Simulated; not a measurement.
# NbTlTe4: one candidate of a structure search

The task: take a trial cell of NbTlTe4 to zero force and stress.

Computed with an electronic-structure code (DFT PBE, scalar-relativistic, plane waves, PAW, unless a step's input says otherwise).

## 1. Starting point

It takes space group F-43m (No. 216, cubic). Conventional cell: a = 8.823 Å, b = 8.823 Å, c = 8.823 Å, α = 90.00°, β = 90.00°, γ = 90.00°. Nb (site symmetry -43m) is surrounded by 12 Te at 3.66 Å and 4 Tl at 3.82 Å. Tl (site symmetry -43m) has 12 Te at 3.66 Å and 4 Nb at 3.82 Å as nearest neighbours. Te (site symmetry 3m) has 6 Te at 3.09 to 3.15 Å and 3 Tl at 3.66 Å and 3 Nb at 3.66 Å as nearest neighbours.

Structure file:

```
CELL_PARAMETERS angstrom
0.00000 4.41170 4.41170
4.41170 0.00000 4.41170
4.41170 4.41170 0.00000
ATOMIC_POSITIONS crystal
Nb 0.25000 0.25000 0.25000
Tl 0.00000 0.00000 0.00000
Te 0.12194 0.62602 0.62602
Te 0.62602 0.12194 0.62602
Te 0.62602 0.62602 0.12194
Te 0.62602 0.62602 0.62602
```

The cell is invented: species swapped into a database cell of NdInCu4 (F-43m, No. 216), with Nb on the Nd sites, Tl on the In sites and Te on the Cu sites. Lengths come from tabulated atomic sizes and are only a guess.

## 2. The guess as it stands, on a coarse mesh

The input, input.yaml:

```yaml
crystal:
  lattice:
    - [0.0, 4.41170267, 4.41170267]
    - [4.41170267, 0.0, 4.41170267]
    - [4.41170267, 4.41170267, 0.0]
  atoms:
    - { symbol: Nb, position: [0.25, 0.25, 0.25] }
    - { symbol: Tl, position: [0.0, 0.0, 0.0] }
    - { symbol: Te, position: [0.1219371, 0.62602097, 0.62602097] }
    - { symbol: Te, position: [0.62602097, 0.1219371, 0.62602097] }
    - { symbol: Te, position: [0.62602097, 0.62602097, 0.1219371] }
    - { symbol: Te, position: [0.62602097, 0.62602097, 0.62602097] }
basis:
  ecutwfc: 420
kpoints:
  mp_grid: { grid: [4, 4, 4] }
hamiltonian:
  xc: pbe
scf:
  occupations: { method: gaussian, width: 0.1 }
  lower_state_search: "off"
output:
  forces: true
  stress: true
  eigenvalues: true
```

Run with:

```console
> dft run input.yaml --threads 1 --pin off --max-ram 2048MiB --backend cpu --events-out ev --progress --plain --runs-dir out
```

The program printed (excerpt; [...] marks lines left out):

```text
[...]
SCF converged after 7 iterations
Free energy (F): -43910.752908 eV
[...]
E sigma→0 (E₀):  -43910.717304 eV
Entropy (-TS):   -0.071209 eV (-11.868 meV/atom)
Fermi energy:    11.484610 eV
[...]
--- Forces (eV/Å), atoms counted from 1 ---
  atom   1  Nb    -0.00000000     0.00000000     0.00000000
  atom   2  Tl     0.00000000    -0.00000000     0.00000000
  atom   3  Te    -0.28713749     0.28713749     0.28713749
  atom   4  Te     0.28713749    -0.28713749     0.28713749
  atom   5  Te     0.28713749     0.28713749    -0.28713749
  atom   6  Te    -0.28713749    -0.28713749    -0.28713749
[...]
--- Stress (GPa, compression-positive) ---
        1.647029       0.000000       0.000000
       -0.000000       1.647029      -0.000000
        0.000000      -0.000000       1.647029
  P = ⅓ Tr σ = 1.6470 GPa (16.470 kbar)
--- Band table (eV; the first three rows and the last of 8) ---
[...]
```

Wall time 4.8 s (1 thread of Arm Neoverse V2, shared host); peak memory 0.4 GiB.

Read-out: pressure 1.6 GPa, largest force 0.50 eV/Å, gap on this mesh none (metal). The relaxation goes to the converged mesh at once.

## 3. Spin check on a coarse mesh

Edit input.yaml of step 2 so:

```diff
@@ -6,3 +6,3 @@
   atoms:
-    - { symbol: Nb, position: [0.25, 0.25, 0.25] }
+    - { symbol: Nb, position: [0.25, 0.25, 0.25], spin: 1.0 }
     - { symbol: Tl, position: [0.0, 0.0, 0.0] }
@@ -25 +25,4 @@
   eigenvalues: true
+  populations: true
+magnetization:
+  spin_polarized: true
```

Run with:

```console
> dft run input.yaml --threads 1 --pin off --max-ram 2048MiB --backend cpu --events-out ev --progress --plain --runs-dir out
```

The program printed (excerpt; [...] marks lines left out):

```text
[...]
SCF converged after 18 iterations
Magnetization: 2.9271 μB (46.4635 up, 43.5365 down)
Absolute magnetization: 4.1115 μB (∫|ρ↑−ρ↓|, with the PAW one-centre terms)
Spin contamination: 0.5473 ħ² per cell (⟨S²⟩ above its minimum at these occupations)
[...]
        0.000000      -0.000000       3.732836
  P = ⅓ Tr σ = 3.7328 GPa (37.328 kbar)
--- Band table (eV; the first three rows and the last of 16) ---
[...]
--- Löwdin populations: 6 sites ---
  site symbol       q [e]    m [muB]
     0     Nb     12.7440     3.3200
     1     Tl     13.2730     0.1957
     2     Te     15.8966    -0.1635
     3     Te     15.8966    -0.1635
     4     Te     15.8966    -0.1635
     5     Te     15.8966    -0.1635
  spilling = 0.004407 (of n_electrons = 90.000000)
```

It took 20 s on 1 thread of Arm Neoverse V2, shared host; peak memory 0.47 GiB.

By site:

| atom | moment in the atom's sphere (μB) | Löwdin electrons |
| --- | --- | --- |
| Nb1 | 2.83 | 12.74 |
| Tl2 | 0.09 | 13.27 |
| Te3 | -0.11 | 15.90 |
| Te4 | -0.11 | 15.90 |
| Te5 | -0.11 | 15.90 |
| Te6 | -0.11 | 15.90 |

The Löwdin counts miss 0.40 of the 90 electrons, which the atomic orbitals do not span, so they are no charges.

The same cell is solved with trial moments on Nb. The largest site moment that stays is 2.83 μB and the cell's total 2.93 μB. The workflow keeps spin only above 0.25 μB on a site, so spin is kept from here on.

## 4. Final relaxation

The input, input.yaml:

```yaml
crystal:
  lattice:
    - [0.0, 4.41170267, 4.41170267]
    - [4.41170267, 0.0, 4.41170267]
    - [4.41170267, 4.41170267, 0.0]
  atoms:
    - { symbol: Nb, position: [0.25, 0.25, 0.25], spin: 3.11 }
    - { symbol: Tl, position: [0.0, 0.0, 0.0] }
    - { symbol: Te, position: [0.1219371, 0.62602097, 0.62602097], spin: -0.13 }
    - { symbol: Te, position: [0.62602097, 0.1219371, 0.62602097], spin: -0.13 }
    - { symbol: Te, position: [0.62602097, 0.62602097, 0.1219371], spin: -0.13 }
    - { symbol: Te, position: [0.62602097, 0.62602097, 0.62602097], spin: -0.13 }
basis:
  ecutwfc: 420
kpoints:
  mp_grid: { grid: [8, 8, 8] }
hamiltonian:
  xc: pbe
scf:
  occupations: { method: gaussian, width: 0.1 }
output:
  forces: true
  stress: true
  eigenvalues: true
  populations: true
  write_density: true
  write_potential: true
  elf: true
  volumetric_format: npy
magnetization:
  spin_polarized: true
relax:
  adjacent_minimum: "off"
  f_tol: 0.01
  max_steps: 80
  cell: { stress_tol: 0.05 }
```

Run with:

```console
> dft run input.yaml --threads 1 --pin off --max-ram 2048MiB --backend cpu --events-out ev --progress --plain --runs-dir out
```

The program printed:

```text
Warning: RAYON_NUM_THREADS=1 ignored (pool sized by the plan → 1); use --threads N
Engine: dft, aarch64-unknown-linux-gnu
Pseudopotentials: kind: paw
Pseudopotential: Nb, paw, valence charge 13, recommended cutoff 420 eV (normal), Nb.paw
Pseudopotential: Tl, paw, valence charge 13, recommended cutoff 420 eV (normal), Tl.paw
Pseudopotential: Te, paw, valence charge 16, recommended cutoff 420 eV (normal), Te.paw
Functional definition: PBE
  parameter kappa = 0.804
  parameter beta = 0.06672455060314922
  exchange = pbe_x(kappa = kappa, mu = beta*pi^2/3)
  correlation = pbe_c(beta = beta)
Crystal: 6 atoms, lattice volume = 171.731 Å³
Basis set: ecut = 420 eV, 3383 PW (Γ), exchange–correlation on 90×90×90 points (8 copies of the dense FFT grid, shifted against one another)
Bands: 57, of which v1, the nominal top of the filled ones, is band 45 counted from 1 (44 counted from 0)
Symmetry: 24 space group operations
Space group: F-43m (ITA 216), of the structure as read, at distance tolerance 5.6e-5 Å
Magnetic group: BNS 216.74 (UNI 1576), of the structure as read, at distance tolerance 5.6e-5 Å
k-points: 29 of 512 (time reversal used)
Non-local potential: Nb, projectors of the file, l = 0: 3, l = 1: 2, l = 2: 2, l = 3: 1
Non-local potential: Tl, projectors of the file, l = 0: 2, l = 1: 2, l = 2: 2, l = 3: 1
Non-local potential: Te, projectors of the file, l = 0: 2, l = 1: 2, l = 2: 2, l = 3: 2
PAW form: soft (Blöchl's): semilocal exchange-correlation on the pseudo side does not see the compensation charge
PAW one-centre angular grid: Nb, 590 points (default); XC on 64 Gauss nodes
PAW one-centre angular grid: Tl, 590 points (default); XC on 64 Gauss nodes
PAW one-centre angular grid: Te, 590 points (default); XC on 64 Gauss nodes
Initial density: superposition of atomic densities (chi_scale 0.1, normalization cell)
Starting moments: Σ|m| = 3.63 μB on 5 of 6 sites
Initial wavefunctions: pseudopotential atomic-orbital guess
Functional: x = pbe(κ = 0.804, μ = 0.2195149727645171), c = pbe(β = 0.06672455060314922)
iter 1 solved again at ethr=1.19e-3 eV; its pass at ethr=3.10e-3 eV (dr2=1.07e0 eV) is discarded
SCF iter   1: F=—  HF=-43911.583227 eV  |F-HF|=—  |Δ(HF+E_count)|=         —  Δρ=9.87e-3 (↑9.87e-3 ↓6.99e-3)  dr2=1.08e0  dr2_m=1.67e-2  M=3.046 μB ∫|m|=3.444 μB  β_m=0.30  ethr=1.19e-3  ⟨swp⟩=1.0  Hψ=18433  notcnv=0
Mixer restart at iter 1: flushing history
preconditioner: auto → Kerker (q_TF=auto, 2.450 Å⁻¹)  [metal: Δε(μ)=0.029 eV  Ē_g=9.118 eV  σ=0.100 eV  W_gap=0.16  n_scr=50 (ndim 8)  ℏωp=18.4 eV  f_vac=0.000  D(μ)=4.96/eV (n_scr^D=26)]
spin=Collinear: Kerker preconditioning applied to the charge; magnetization (m = ρ↑ − ρ↓) channel mixes plain (no charge-response kernel on spin).
SCF iter   2: F=—  HF=-43911.610264 eV  |F-HF|=—  |Δ(HF+E_count)|=   2.70e-2  Δρ=6.99e-3 (↑6.99e-3 ↓5.91e-3)  dr2=6.67e-1  dr2_m=7.09e-3  M=3.093 μB ∫|m|=3.493 μB  β_m=0.65  ethr=1.19e-3  ⟨swp⟩=2.0  Hψ=3826  notcnv=0
SCF iter   3: F=—  HF=-43911.492267 eV  |F-HF|=—  |Δ(HF+E_count)|=   1.18e-1  Δρ=3.91e-3 (↑3.91e-3 ↓1.57e-3)  dr2=4.08e-2  dr2_m=6.74e-3  M=3.315 μB ∫|m|=3.740 μB  β_m=0.82  ethr=7.41e-4  ⟨swp⟩=3.0  Hψ=6355  notcnv=0  defer=35
SCF iter   4: F=—  HF=-43911.570405 eV  |F-HF|=—  |Δ(HF+E_count)|=         —  Δρ=2.56e-3 (↑2.56e-3 ↓1.13e-3)  dr2=2.12e-2  dr2_m=4.56e-3  M=3.422 μB ∫|m|=3.902 μB  β_m=0.82  ethr=4.54e-5  ⟨swp⟩=2.0  Hψ=6636  notcnv=0  defer=52
Mixer restart at iter 4: flushing history
SCF iter   5: F=—  HF=-43911.574359 eV  |F-HF|=—  |Δ(HF+E_count)|=   3.95e-3  Δρ=1.02e-3 (↑1.02e-3 ↓3.46e-4)  dr2=8.22e-3  dr2_m=4.08e-4  M=3.444 μB ∫|m|=3.947 μB  β_m=0.91  ethr=2.36e-5  ⟨swp⟩=2.0  Hψ=4345  notcnv=0  defer=64
SCF iter   6: F=—  HF=-43911.572234 eV  |F-HF|=—  |Δ(HF+E_count)|=   2.13e-3  Δρ=7.64e-4 (↑7.64e-4 ↓1.90e-4)  dr2=2.48e-3  dr2_m=2.49e-4  M=3.429 μB ∫|m|=3.951 μB  β_m=0.96  ethr=9.13e-6  ⟨swp⟩=2.0  Hψ=4149  notcnv=0  defer=83
SCF iter   7: F=—  HF=-43911.573346 eV  |F-HF|=—  |Δ(HF+E_count)|=   1.11e-3  Δρ=3.37e-4 (↑3.37e-4 ↓1.01e-4)  dr2=7.23e-4  dr2_m=4.56e-5  M=3.430 μB ∫|m|=3.953 μB  β_m=0.98  ethr=2.75e-6  ⟨swp⟩=2.0  Hψ=4440  notcnv=0  defer=81
SCF iter   8: F=—  HF=-43911.573352 eV  |F-HF|=—  |Δ(HF+E_count)|=   5.99e-6  Δρ=9.19e-5 (↑9.19e-5 ↓3.79e-5)  dr2=6.12e-5  dr2_m=2.91e-6  M=3.432 μB ∫|m|=3.955 μB  β_m=0.99  ethr=8.03e-7  ⟨swp⟩=1.9  Hψ=3478  notcnv=0  defer=79
SCF iter   9: F=—  HF=-43911.573349 eV  |F-HF|=—  |Δ(HF+E_count)|=   2.05e-6  Δρ=2.35e-5 (↑2.35e-5 ↓1.64e-5)  dr2=8.77e-6  dr2_m=8.02e-8  M=3.434 μB ∫|m|=3.957 μB  β_m=0.94  ethr=6.80e-8  ⟨swp⟩=2.2  Hψ=4482  notcnv=0  defer=79
SCF iter  10: F=—  HF=-43911.573349 eV  |F-HF|=—  |Δ(HF+E_count)|=   1.55e-7  Δρ=1.23e-5 (↑1.23e-5 ↓8.15e-6)  dr2=2.65e-6  dr2_m=2.36e-8  M=3.434 μB ∫|m|=3.956 μB  β_m=0.97  ethr=9.75e-9  ⟨swp⟩=1.2  Hψ=3329  notcnv=0  defer=79
SCF iter  11: F=—  HF=-43911.573349 eV  |F-HF|=—  |Δ(HF+E_count)|=   1.83e-7  Δρ=2.09e-6 (↑1.27e-6 ↓2.09e-6)  dr2=6.18e-8  dr2_m=6.07e-10  M=3.434 μB ∫|m|=3.955 μB  β_m=0.99  ethr=2.95e-9  ⟨swp⟩=1.5  Hψ=3444  notcnv=0  defer=79
SCF iter  12: F=-43911.573349 eV  HF=-43911.573349 eV  |F-HF|=3.13e-8  |Δ(HF+E_count)|=   2.95e-9  Δρ=1.94e-6 (↑1.94e-6 ↓6.23e-7)  dr2=3.48e-8  dr2_m=1.13e-9  M=3.434 μB ∫|m|=3.955 μB  ethr=6.86e-11  ⟨swp⟩=10.6  Hψ=21128  notcnv=0
SCF 1 converged in 12 iterations: F = -43911.573349 eV  dr2 = 3.48e-8
relax step   1: F+E_penalty+E_count = -43911.57334910 eV  Δ(F+E_penalty+E_count) = +0.000e0 eV  max|allowed force component| = 2.901e-1 eV/Å  Δτ_max = 0.0000 Å  P = +3.440 GPa  Ω = 171.731 Å³  (12 SCF iters, dr2 threshold 1.00e-7 eV, accepted)
[... 19 lines left out ...]
relax step   2: F+E_penalty+E_count = -43911.69469143 eV  Δ(F+E_penalty+E_count) = -1.213e-1 eV  max|allowed force component| = 2.627e-1 eV/Å  Δτ_max = 0.0613 Å  P = -0.271 GPa  Ω = 186.919 Å³  energy of the carried Pulay correction = -2.819e-3 eV  (10 SCF iters, dr2 threshold 6.00e-7 eV, accepted)
[... 13 lines left out ...]
relax step   3: F+E_penalty+E_count = -43911.72748949 eV  Δ(F+E_penalty+E_count) = -3.280e-2 eV  max|allowed force component| = 4.555e-2 eV/Å  Δτ_max = 0.0279 Å  P = -0.080 GPa  Ω = 185.437 Å³  energy of the carried Pulay correction = -2.561e-3 eV  (8 SCF iters, dr2 threshold 6.00e-7 eV, accepted)
[... 13 lines left out ...]
relax step   4: F+E_penalty+E_count = -43911.72859909 eV  Δ(F+E_penalty+E_count) = -1.110e-3 eV  max|allowed force component| = 1.968e-3 eV/Å  Δτ_max = 0.0059 Å  P = +0.017 GPa  Ω = 184.942 Å³  energy of the carried Pulay correction = -2.474e-3 eV  (8 SCF iters, dr2 threshold 1.30e-7 eV, accepted)
[... 14 lines left out ...]
relax step   5: F+E_penalty+E_count = -43911.73092320 eV  Δ(F+E_penalty+E_count) = -2.324e-3 eV  max|allowed force component| = 1.967e-3 eV/Å  Δτ_max = 0.0000 Å  P = +0.011 GPa  Ω = 184.942 Å³  stress off target by 1.14e-2 GPa  SCF on the basis re-selected at this cell (its energy is not comparable with the rows above)  (10 SCF iters)
basis re-selected at this cell: Δ(F+E_penalty+E_count) = -2.324e-3 eV, ΔP = -0.005 GPa vs the last step (what re-selecting the basis moved, of the pressure what is left beyond the Pulay correction that the steps carried, after the strain that the cell walked since its last selection, with what the two solves' SCF thresholds leave and, on support functions, any second-order correction that the steps lacked; it is no measure of the basis error at this ecutwfc). This SCF's stress stands 1.14e-2 GPa from its target on what of the cell is left free (relax.cell.stress_tol is 5.00e-2 GPa) and its largest allowed force component is 1.97e-3 eV/Å (relax.f_tol is 1.00e-2 eV/Å): within both
SCF converged after 10 iterations
Magnetization: 3.5131 μB (46.7566 up, 43.2434 down)
Absolute magnetization: 4.1653 μB (∫|ρ↑−ρ↓|, with the PAW one-centre terms)
Spin contamination: 0.3802 ħ² per cell (⟨S²⟩ above its minimum at these occupations)
Per-site moments (μB) at R_I (Å): [(3.068016976107146, 1.5458024645798676), (0.10576469794863445, 1.547539370787147), (-0.05822233675919759, 1.3108518833311669), (-0.05822233675919801, 1.3108518833311669), (-0.05822233675919705, 1.3108518833311669), (-0.05822233675919745, 1.3108518833311669)]
Free energy (F): -43911.730923 eV
Harris-Foulkes:  -43911.730923 eV  (|F-HF|=2.91e-11)
Internal energy: -43911.706937 eV  (E = F + TS)
E sigma→0 (E₀):  -43911.718930 eV
Entropy (-TS):   -0.023986 eV (-3.998 meV/atom)
Fermi energy:    10.301894 eV
--- Per-component energies (eV) ---
  E_band       = -1148.153408
  E_kinetic    = 1443.528214
  E_local      = -6771.707938  (includes V_loc(G=0)·N_el)
  E_nonlocal   = -799.151718
  E_hartree    = 3820.850264
  E_xc         = -899.762215
  E_vxc        = -766.360328  (∫ρ·V_xc dr)
  E_paw        = -31885.197651  (= ΣΔE_a)
  E_vpaw       = -1896.161551  (= ΣTr[D̂ρ^β])
  E_aug_tail   = -0.000590  (compensation charges beyond the density's cutoff)
  E_ewald      = -8820.265303
  E_smearing   = -0.023986  (= −TS)
  E_closure    = 0.000000  (closes the sum)
  Σ components = -43911.730923   (vs F -43911.730923, Δ=0.00e0)
--- Forces (eV/Å), atoms counted from 1 ---
  atom   1  Nb    -0.00000000     0.00000000     0.00000000
  atom   2  Tl     0.00000000    -0.00000000    -0.00000000
  atom   3  Te    -0.00196685     0.00196685     0.00196685
  atom   4  Te     0.00196685    -0.00196685     0.00196685
  atom   5  Te     0.00196685     0.00196685    -0.00196685
  atom   6  Te    -0.00196685    -0.00196685    -0.00196685
  max |Σ_I F_I| component: 6.72e-17 eV/Å
--- Stress (GPa, compression-positive) ---
        0.011381       0.000000       0.000000
        0.000000       0.011381      -0.000000
        0.000000      -0.000000       0.011381
  P = ⅓ Tr σ = 0.0114 GPa (0.114 kbar)
--- Band table (eV; the first three rows and the last of 58) ---
  k-point 0 ↑: bands = ["-45.5800", "-27.2574", "-27.2256", "-27.2256", "-27.2256", "-27.2136", "-27.2136", "-27.1845", "-27.1845", "-27.1845", "-27.1552", "-27.1552", "-27.1552", "-27.1144", "-27.1144", "-27.1144", "-27.1071", "-27.1071", "-27.0965", "-27.0965", "-27.0965", "-21.7658", "-21.7658", "-21.7658", "-3.5137", "-1.3581", "-1.3581", "-1.3581", "-1.3357", "-1.3357", "-0.1504", "-0.1504", "-0.1504", "3.0956", "4.4656", "5.2603", "5.2603", "5.2603", "6.5084", "6.5084", "9.6641", "9.6641", "9.6641", "10.1631", "10.5381", "10.5381", "10.9930", "10.9930", "10.9930", "11.4900", "11.4900", "11.4900", "12.3684", "12.3684", "12.3684", "16.4068", "17.1161"]
[... 3 lines left out ...]
--- Relaxed structure (4 steps of the walk, 4 accepted, 1 SCFs on fresh bases) ---
  F+E_penalty+E_count = -43911.73092320 eV   max|allowed force component| = 1.967e-3 eV/Å   (the final SCF, on the basis selected at the relaxed cell)
  cell:  # Å, volume = 184.9423 Å³
    - [-5.859677837829929e-33, 4.522050671904629, 4.522050671904629]
    - [4.522050671904629, -5.2991869142114136e-33, 4.522050671904629]
    - [4.522050671904629, 4.522050671904629, -9.018808498225195e-33]
  atoms:
    - { symbol: Nb, position: [0.24999999999999997, 0.24999999999999997, 0.24999999999999997] }
    - { symbol: Tl, position: [-1.3841639165107305e-17, -1.4316767331470943e-17, -1.511957009532673e-17] }
    - { symbol: Te, position: [0.12731620388973097, 0.6242279320367562, 0.6242279320367562] }
    - { symbol: Te, position: [0.6242279320367562, 0.12731620388973097, 0.6242279320367562] }
    - { symbol: Te, position: [0.6242279320367562, 0.6242279320367562, 0.12731620388973097] }
    - { symbol: Te, position: [0.6242279320367562, 0.6242279320367562, 0.6242279320367562] }
--- Löwdin populations: 6 sites ---
  site symbol       q [e]    m [muB]
     0     Nb     12.6754     3.5634
     1     Tl     13.1987     0.2103
     2     Te     15.9433    -0.0830
     3     Te     15.9433    -0.0830
     4     Te     15.9433    -0.0830
     5     Te     15.9433    -0.0830
  spilling = 0.003921 (of n_electrons = 90.000000)
```

Wall time 5.4 min (1 thread of Arm Neoverse V2, shared host); peak memory 0.78 GiB.

The steps of the relaxation:

```csv
step,energy from step 1 (eV/cell),largest force component (eV/Å),pressure (GPa),volume (Å³)
1,0.0000,0.2901,3.44,171.73
2,-0.1213,0.2627,-0.27,186.92
3,-0.1541,0.0456,-0.08,185.44
4,-0.1553,0.0020,0.02,184.94
5,-0.1576,0.0020,0.01,184.94
```

Step 1 is the start. Step 5 repeats the geometry before it on a plane-wave basis chosen anew for that cell, so its energy need not be comparable with the rows above.

Lengths and angles in the start's conventional setting:

|  | before | after | change |
| --- | --- | --- | --- |
| a (Å) | 8.823 | 9.044 | +2.5 % |
| b (Å) | 8.823 | 9.044 | +2.5 % |
| c (Å) | 8.823 | 9.044 | +2.5 % |
| volume (Å³/atom) | 28.62 | 30.82 | +7.7 % |
| shortest distance (Å) | 3.094 | 3.178 | +2.7 % |
| space group (0.01 Å) | F-43m | F-43m | same |

Forces and stress were held to the start's 24 operations: a distortion of lower symmetry was not tested.

By site:

| atom | moment in the atom's sphere (μB) | Löwdin electrons |
| --- | --- | --- |
| Nb1 | 3.07 | 12.68 |
| Tl2 | 0.11 | 13.20 |
| Te3 | -0.06 | 15.94 |
| Te4 | -0.06 | 15.94 |
| Te5 | -0.06 | 15.94 |
| Te6 | -0.06 | 15.94 |

The Löwdin counts miss 0.35 of the 90 electrons, which the atomic orbitals do not span, so they are no charges.

Axes a, b and c in the maps are those of this run's conventional cell (a, b, c = 9.044, 9.044, 9.044 Å).

Density in a lattice plane of the grid's cell (edges 9.04 and 9.04 Å, at 0.124 of the third edge), which holds Te.

Ten even steps from '0' (0.05 e/Å³) to '9' (13.47 e/Å³):
```
000000000000001110000000
000000000000005951000000
000000000000005951000000
000000000000001100000000
000000000000000000000000
000000000000000000000110
000000000000000000015950
000000000000000000015950
000000000000000000001110
000000000000000000000000
001110000000000000000000
005951000000000000000000
005951000000000000000000
001100000000000000000000
000000000000000000000000
000000000110000000000000
000000015950000000000000
000000015950000000000000
000000001110000000000000
000000000000000000000000
```
Columns run along the first of these edges and rows up along the second, over one cell in 24 and 20 even steps from the bottom left corner. Atoms in the plane (fractional): Te at (0.12, 0.38), Te at (0.62, 0.88), Te at (0.38, 0.12), Te at (0.88, 0.62).

ELF in the same plane.

Values, 12 rows by 12 columns:
```
0.28 0.22 0.15 0.17 0.18 0.17 0.52 0.16 0.18 0.59 0.11 0.15
0.09 0.15 0.21 0.19 0.15 0.18 0.60 0.18 0.20 0.52 0.15 0.11
0.44 0.17 0.19 0.27 0.19 0.17 0.44 0.59 0.52 0.35 0.52 0.59
0.60 0.18 0.15 0.19 0.21 0.15 0.09 0.11 0.15 0.52 0.20 0.18
0.52 0.17 0.18 0.17 0.15 0.22 0.28 0.15 0.11 0.59 0.18 0.16
0.35 0.52 0.60 0.44 0.09 0.28 0.36 0.28 0.09 0.44 0.60 0.52
0.52 0.16 0.18 0.59 0.11 0.15 0.28 0.22 0.15 0.17 0.18 0.17
0.60 0.18 0.20 0.52 0.15 0.11 0.09 0.15 0.21 0.19 0.15 0.18
0.44 0.59 0.52 0.35 0.52 0.59 0.44 0.17 0.19 0.27 0.19 0.17
0.09 0.11 0.15 0.52 0.20 0.18 0.60 0.18 0.15 0.19 0.21 0.15
0.28 0.15 0.11 0.59 0.18 0.16 0.52 0.17 0.18 0.17 0.15 0.22
0.36 0.28 0.09 0.44 0.60 0.52 0.35 0.52 0.60 0.44 0.09 0.28
```
Columns run along the first of these edges and rows up along the second, over one cell in 12 and 12 even steps from the bottom left corner. Atoms in the plane (fractional): Te at (0.12, 0.38), Te at (0.62, 0.88), Te at (0.38, 0.12), Te at (0.88, 0.62).

Both are smooth fields of the valence electrons: close to the nuclei they are not physical.

Spin density (up less down) in a lattice plane of the grid's cell (edges 9.04 and 9.04 Å, at 0.124 of the third edge), which holds Te.

Ten even steps from '0' (-0.02 e/Å³) to '9' (0.15 e/Å³):
```
111111111101111000001111
111222222110000000001111
112344543211000000011111
112357875321000011111000
012368986321000001111000
012357875321100011111000
011234544321111111000000
001122222211111110000000
110111111111111110000011
110000011111111111000001
111000001111111111111101
000000001111111222222110
000000011111112344543211
000011111000112357875321
000001111000012368986321
100011111000012357875321
111111000000011234544321
111110000000001122222211
111110000011110111111111
111111000001110000011111
```
Columns run along the first of these edges and rows up along the second, over one cell in 24 and 20 even steps from the bottom left corner. Atoms in the plane (fractional): Te at (0.12, 0.38), Te at (0.62, 0.88), Te at (0.38, 0.12), Te at (0.88, 0.62).

The highest ELF values outside the cores: 0.66 beside Te, off the lines to its neighbours, 1.3 Å from Te.

(Continued in part 2 of 2.)
